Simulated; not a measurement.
# LiTi: the cost of one run

Method: DFT PBE, scalar-relativistic, plane waves, PAW.

## (1) Starting point

The structure is orthorhombic, space group Pnma (No. 62). The conventional cell has a = 5.217 Å, b = 3.147 Å, c = 5.868 Å, α = 90.00°, β = 90.00°, γ = 90.00°. Li (site symmetry m) has 6 Ti at 2.28 to 2.38 Å as nearest neighbours. Ti (site symmetry m) has 6 Li at 2.28 to 2.38 Å as nearest neighbours.

Coordinates:

```cif
data_structure
_symmetry_space_group_name_H-M 'Pnma'
_symmetry_Int_Tables_number 62
_cell_length_a 5.2174
_cell_length_b 3.1473
_cell_length_c 5.8680
_cell_angle_alpha 90.000
_cell_angle_beta 90.000
_cell_angle_gamma 90.000
_cell_volume 96.36
loop_
_atom_site_label
_atom_site_type_symbol
_atom_site_symmetry_multiplicity
_atom_site_Wyckoff_symbol
_atom_site_fract_x
_atom_site_fract_y
_atom_site_fract_z
_atom_site_occupancy
Li1 Li 4 c 0.99500 0.75000 0.20000 1
Ti1 Ti 4 c 0.81000 0.75000 0.57000 1
```

This is candidate A: MnP type (Pnma, No. 62).

(A quick probe on a coarse mesh, which set the mesh and smearing, is not shown.)

## (3) Rough relaxation on the coarse mesh (candidate A)

input.yaml reads:

```yaml
crystal:
  lattice:
    - [5.2173587787, 0.0, 0.0]
    - [0.0, 3.1472774534, 0.0]
    - [0.0, 0.0, 5.8680407861]
  atoms:
    - { symbol: Li, position: [0.995, 0.75, 0.2] }
    - { symbol: Li, position: [0.005, 0.25, 0.8] }
    - { symbol: Li, position: [0.505, 0.25, 0.7] }
    - { symbol: Li, position: [0.495, 0.75, 0.3] }
    - { symbol: Ti, position: [0.81, 0.75, 0.57] }
    - { symbol: Ti, position: [0.19, 0.25, 0.43] }
    - { symbol: Ti, position: [0.69, 0.25, 0.07] }
    - { symbol: Ti, position: [0.31, 0.75, 0.93] }
basis:
  ecutwfc: 420
kpoints:
  mp_grid: { grid: [4, 6, 4] }
hamiltonian:
  xc: pbe
scf:
  occupations: { method: gaussian, width: 0.1 }
  lower_state_search: "off"
output:
  forces: true
  stress: true
  eigenvalues: true
relax:
  adjacent_minimum: "off"
  f_tol: 0.04
  max_steps: 70
  cell: { stress_tol: 0.4 }
```

The run is started by

```console
$ dft run input.yaml --threads 1 --pin off --max-ram 2560MiB --backend cpu --events-out ev --progress --plain --runs-dir out
```

What time and memory should one allow on 1 thread of Arm Neoverse V1, shared host?

About 3.5 min, with a peak of 0.47 GiB.
